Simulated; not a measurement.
# BeAsH (singlet): inputs that go wrong at distance As1–Be2 = 2.319 Å

2 inputs are run for BeAsH (singlet) as typed; the log has to tell whether the result can be used and what must change.

Computed with an electronic-structure code, Gaussian basis. Level: the settings change from run to run.

## Step 1: The geometry

The geometry derives from a PBE0/def2-TZVP stationary point (not a proven minimum). One bond is set to the value named and the two fragments are kept rigid. No spin-orbit coupling is included. The filled d shell of As counts as core when cores are frozen.

3 atoms, charge 0, spin multiplicity 1.

Atoms are counted from 1 here; the program's logs count them from 0.

Bond lengths: As1–Be2 2.319 Å, Be2–H3 1.339 Å. Angles: As1–Be2–H3 180.0°.

## Step 2: Input 1

The input, in.yaml:

```yaml
crystal:
  periodic: [false, false, false]
  atoms:
    - {symbol: As, position_ang: [0.000000, 0.000000, 1.992367]}
    - {symbol: Be, position_ang: [0.000000, 0.000000, -0.326633]}
    - {symbol: H, position_ang: [0.000000, 0.000000, -1.665733]}
basis:
  gaussian: {orbitals: def2-mTZVP}
correlation: {active_space: {window: {electrons: 2, orbitals: 5}}}
scf: {lower_state_search: full}
symmetry: c1
output: {forces: true}
```

On the command line:

```
$ dft run in.yaml --threads 1 --pin off --events-out ev --progress --plain --max-ram 2393MiB
```

The log of the run:

```text
Error: YAML parse error: error: line 11 column 1: unknown field `symmetry`, expected one of crystal, accuracy, basis, kpoints, hamiltonian, magnetization, projection, total_charge, correlation, batch, efield, external_charges, scf, relax, neb, saddle, md, ramp, phonons, dielectric, real_time, elastic, magnetic_configurations, gw, evaluate, workflow, output, checkpoint, execution
  --> <input>:11:1
   |
 9 | correlation: {active_space: {window: {electrons: 2, orbitals: 5}}…
10 | scf: {lower_state_search: full}
11 | symmetry: c1
   | ^ unknown field `symmetry`, expected one of crystal, accuracy, basis, kpoints, hamiltonian, magnetization, projection, total_charge, correlation, batch, efield, external_charges, scf, relax, neb, saddle, md, ramp, phonons, dielectric, real_time, elastic, magnetic_configurations, gw, evaluate, workflow, output, checkpoint, execution
12 | output: {forces: true}
   |
```

It took 0.03 s on 1 thread of Intel Xeon at 2.50GHz, shared host.

Diagnosis: The run was refused. The input holds a key that the program doesn't read here. To mend it, remove it or spell it as the reference does.

## Step 3: Input 2

The input, in.yaml:

```yaml
crystal:
  periodic: [false, false, false]
  atoms:
    - {symbol: As, position_ang: [0.000000, 0.000000, 1.992367]}
    - {symbol: Be, position_ang: [0.000000, 0.000000, -0.326633]}
    - {symbol: H, position_ang: [0.000000, 0.000000, -1.665733]}
basis:
  gaussian: {orbitals: STO-3G, fitting: {mean_field: def2-universal-jkfit}}
hamiltonian: {xc: pbe}
correlation: {method: fic_mrcisd_q, electrons: outside_noble_gas, active_space: {window: {electrons: 2, orbitals: 2}}}
accuracy: high
```

Launched as before.

The log of the run:

```text
Error: invalid value for `correlation.active_space`: it starts from restricted Hartree–Fock orbitals; set hamiltonian.xc: hf without magnetization.spin_polarized
```

Wall time 0.03 s (1 thread of Intel Xeon at 2.50GHz, shared host).

What is wrong: The run was refused. An active space is asked on a functional's orbitals. Fix: start from Hartree-Fock.

## Step 4: How the runs ended

```
input                   level    ended                                                     cause    time
    1  CASSCF(2,5)/def2-mTZVP  refused  the input holds a key that the program doesn't read here  0.03 s
    2    MRCISD+Q(2,2)/STO-3G  refused       an active space is asked on a functional's orbitals  0.03 s
```

2 refused.
